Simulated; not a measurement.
# GaO: phonon spectrum, part 4 of 4

This session takes GaO and sets out to find the equilibrium cell, relax to small forces and stress and test dynamical stability over the zone.

DFT PBE, scalar-relativistic, plane waves, PAW. This is a trial structure built by rule; it need not be a known or stable form of this composition.

## Step 6: Phonon dispersion

File input.yaml:

```yaml
crystal:
  lattice:
    - [1.5543512525, 0.897405114, 6.9416601771]
    - [-1.5543512525, 0.897405114, 6.9416601771]
    - [0.0, -1.7948102281, 6.9416601771]
  atoms:
    - { symbol: Ga, position: [0.9398010979, 0.9398010979, 0.9398010979] }
    - { symbol: Ga, position: [0.0601989021, 0.0601989021, 0.0601989021] }
    - { symbol: O, position: [0.238186217, 0.238186217, 0.238186217] }
    - { symbol: O, position: [0.761813783, 0.761813783, 0.761813783] }
basis:
  ecutwfc: 420
kpoints:
  mp_grid: { grid: [12, 12, 12] }
hamiltonian:
  xc: pbe
scf:
  occupations: { method: fixed }
output:
  eigenvalues: true
phonons:
  method: dfpt
  dielectric: true
  rigid_motions: translations
  eigenvectors: true
  qmesh: [3, 3, 3]
  temperatures: { t_max: 1000, t_step: 100 }
  qpath:
    path:
      - [[0.0, 0.0, 0.0], [0.5, 0.5, 0.5], [0.82219144, 0.17780856, 0.5]]
      - [[0.5, -0.17780856, 0.17780856], [0.5, 0.0, 0.0], [0.0, 0.0, 0.0], [0.33890428, -0.33890428, 0.0]]
      - [[0.66109572, 0.0, 0.33890428], [0.5, 0.0, 0.5], [0.0, 0.0, 0.0]]
    npoints: 8
```

Started as:

```console
$ dft run input.yaml --threads 2 --pin off --max-ram 6144MiB --backend cpu --events-out ev --progress --plain --runs-dir out
```

Output:

```text
Warning: phonons: the dynamical matrix that this run interpolates holds no multipole term above the dipole-dipole one, and a site of this crystal is no centre of inversion, so its interpolated transverse optical and acoustic branches and sound speeds can stay off near Gamma, and the density of states and the thermodynamics with them. What a run solves at a wave vector of phonons.qpoints, Gamma apart, where the deck admits one, is free of this, and under fd what a larger phonons.supercell samples
Warning: RAYON_NUM_THREADS=2 ignored (pool sized by the plan → 2); use --threads N
Engine: dft, aarch64-unknown-linux-gnu
Pseudopotentials: kind: paw
Pseudopotential: Ga, paw, valence charge 13, recommended cutoff 420 eV (normal), Ga.paw
Pseudopotential: O, paw, valence charge 6, recommended cutoff 420 eV (normal), O.paw
Functional definition: PBE
  parameter kappa = 0.804
  parameter beta = 0.06672455060314922
  exchange = pbe_x(kappa = kappa, mu = beta*pi^2/3)
  correlation = pbe_c(beta = beta)
Crystal: 4 atoms, lattice volume = 58.097 Å³
Basis set: ecut = 420 eV, 1127 PW (Γ), exchange–correlation on 96×96×96 points (8 copies of the dense FFT grid, shifted against one another)
Bands: 23, of which v1, the nominal top of the filled ones, is band 19 counted from 1 (18 counted from 0)
Symmetry: 12 space group operations
k-points: 476 of 1728 (irreducible under 2 space group operations, time reversal used)
Non-local potential: Ga, projectors of the file, l = 0: 2, l = 1: 2, l = 2: 3, l = 3: 1
Non-local potential: O, projectors of the file, l = 0: 2, l = 1: 2, l = 2: 1
PAW form: soft (Blöchl's): semilocal exchange-correlation on the pseudo side does not see the compensation charge
PAW one-centre angular grid: Ga, 590 points (default); XC on 64 Gauss nodes
PAW one-centre angular grid: O, 110 points (default); XC on 64 Gauss nodes
Initial density: superposition of atomic densities (neutral atoms: chi_scale 0, normalization atom), corrected by the library's trained network
Initial wavefunctions: pseudopotential atomic-orbital guess
Functional: x = pbe(κ = 0.804, μ = 0.2195149727645171), c = pbe(β = 0.06672455060314922)
SCF iter   1: F=—  HF=-8701.687498 eV  |F-HF|=—  |Δ(HF+E_count)|=         —  Δρ=6.31e-3  dr2=3.04e-2  ethr=1.77e-3  ⟨swp⟩=4.8  Hψ=39485  notcnv=0  defer=846
preconditioner: auto → none  [insulator: Δε(μ)=1.077 eV  Ē_g=16.286 eV  n_scr=16 (ndim 8)  ℏωp=30.0 eV  f_vac=0.136  ε∞_Penn≈4.4]
SCF iter   2: F=—  HF=-8701.687448 eV  |F-HF|=—  |Δ(HF+E_count)|=   4.97e-5  Δρ=6.49e-3  dr2=2.82e-2  ethr=7.99e-5  ⟨swp⟩=3.6  Hψ=25149  notcnv=0  defer=944
SCF iter   3: F=—  HF=-8701.681126 eV  |F-HF|=—  |Δ(HF+E_count)|=   6.32e-3  Δρ=1.47e-3  dr2=6.45e-4  ethr=7.42e-5  ⟨swp⟩=2.0  Hψ=14836  notcnv=0  defer=943
SCF iter   4: F=—  HF=-8701.681211 eV  |F-HF|=—  |Δ(HF+E_count)|=   8.53e-5  Δρ=1.89e-4  dr2=1.34e-5  ethr=1.70e-6  ⟨swp⟩=2.0  Hψ=20666  notcnv=0  defer=952
SCF iter   5: F=—  HF=-8701.681224 eV  |F-HF|=—  |Δ(HF+E_count)|=   1.25e-5  Δρ=6.31e-5  dr2=8.41e-7  ethr=3.53e-8  ⟨swp⟩=2.9  Hψ=19750  notcnv=0  defer=249
SCF iter   6: F=—  HF=-8701.681218 eV  |F-HF|=—  |Δ(HF+E_count)|=   6.04e-6  Δρ=1.95e-5  dr2=9.60e-8  ethr=2.21e-9  ⟨swp⟩=2.1  Hψ=18144  notcnv=0  defer=20
SCF iter   7: F=—  HF=-8701.681218 eV  |F-HF|=—  |Δ(HF+E_count)|=   2.53e-7  Δρ=2.90e-6  dr2=4.54e-9  ethr=2.53e-10  ⟨swp⟩=2.0  Hψ=19617  notcnv=0  defer=26
SCF iter   8: F=—  HF=-8701.681218 eV  |F-HF|=—  |Δ(HF+E_count)|=  7.77e-10  Δρ=1.04e-6  dr2=4.68e-10  ethr=1.20e-11  ⟨swp⟩=2.0  Hψ=19040  notcnv=0  defer=28
SCF iter   9: F=-8701.681218 eV  HF=-8701.681218 eV  |F-HF|=2.18e-11  |Δ(HF+E_count)|=  5.13e-10  Δρ=1.70e-7  dr2=1.34e-11  ethr=1.00e-12  ⟨swp⟩=9.1  Hψ=66855  notcnv=0
SCF 1 converged in 9 iterations: F = -8701.681218 eV  dr2 = 1.34e-11
NSCF: frozen V_eff on 5 k-points
DFPT response loops at Γ: preconditioner auto → Resta (q_TF=auto, 2.542 Å⁻¹)  ε∞=7.3 (no band partly filled); β = 1.00, the filter's whole step (`scf.mixing.beta` (0.50) is not read by the response loops at its default; to damp them type it under 1.00, their step now; it binds the ground state too); Broyden in place of MSR1
── the response to a field inside a basis, on 12×12×12 k-points: an SCF that follows is theirs, and a resumed run solves both again ──
Bands: 20, of which v1, the nominal top of the filled ones, is band 19 counted from 1 (18 counted from 0)
k-points: 182 of 1728
Initial density: handed on by an earlier stage of this run
Initial wavefunctions: pseudopotential atomic-orbital guess (no wavefunctions were taken with the density)
Eigensolver: Dense (182 Hₖ)
SCF iter   1: F=—  HF=-8701.678987 eV  |F-HF|=—  |Δ(HF+E_count)|=         —  Δρ=5.42e-4  dr2=3.78e-5  ethr=1.00e-1
preconditioner: auto → none  [insulator: Δε(μ)=1.134 eV  Ē_g=13.887 eV  n_scr=16 (ndim 8)  ℏωp=30.0 eV  f_vac=0.138  ε∞_Penn≈5.7]
SCF iter   2: F=—  HF=-8701.678996 eV  |F-HF|=—  |Δ(HF+E_count)|=   9.57e-6  Δρ=2.89e-4  dr2=2.02e-5  ethr=9.94e-8
SCF iter   3: F=—  HF=-8701.679011 eV  |F-HF|=—  |Δ(HF+E_count)|=   1.42e-5  Δρ=2.49e-4  dr2=3.89e-5  ethr=5.32e-8
SCF iter   4: F=—  HF=-8701.679001 eV  |F-HF|=—  |Δ(HF+E_count)|=   9.34e-6  Δρ=2.98e-5  dr2=4.32e-7  ethr=5.32e-8
SCF iter   5: F=-8701.679001 eV  HF=-8701.679001 eV  |F-HF|=7.76e-9  |Δ(HF+E_count)|=   2.02e-8  Δρ=1.03e-5  dr2=2.38e-8  ethr=1.14e-9
SCF 1 converged in 5 iterations: F = -8701.679001 eV  dr2 = 2.38e-8
DFPT response loops at Γ: mixed as the last ones told, above
NSCF: frozen V_eff on 189 k-points
NSCF: frozen V_eff on 1872 k-points
DFPT response loops at q = (0, 0, 0.3333333333333333) (fractional): mixed as the last ones told, above
NSCF: frozen V_eff on 3456 k-points
DFPT response loops at q = (0, 0.3333333333333333, 0.3333333333333333) (fractional): mixed as the last ones told, above
phonons.qmesh, q = [0.0000, 0.3333, 0.3333]: its response loops start from zero, take more passes and end by a threshold: the memory limit or budget leaves too little room for the subspace of the ground state's own states beside the solves, or none could be made (phonons.method)
```

It took 52 min on 2 threads of Arm Neoverse V2, shared host.

The run hit its time limit, so its numbers aren't used.

## Step 7: What came out

What follows sums up all 4 parts. Changes of volume or cell count from the first structure of part 1.

| quantity | value |
| --- | --- |
| relaxed cell (conventional) | a = 3.109 Å, b = 3.109 Å, c = 20.825 Å, α = 90.00°, β = 90.00°, γ = 120.00° |
| space group (0.01 Å) | R-3m (No. 166) |
| volume | 14.52 Å³/atom |
| formation energy (elements from runs with the same settings, not shown) | -1.43 eV/atom |

In words: The relaxed volume is 0.8 % larger than at the start. 1 run did not end normally (timeout), so the aim is met only in part. The cell is at rest to the tight thresholds. 

The cell is layered and no dispersion term is used, so the spacing and stiffness across the layers are uncertain.
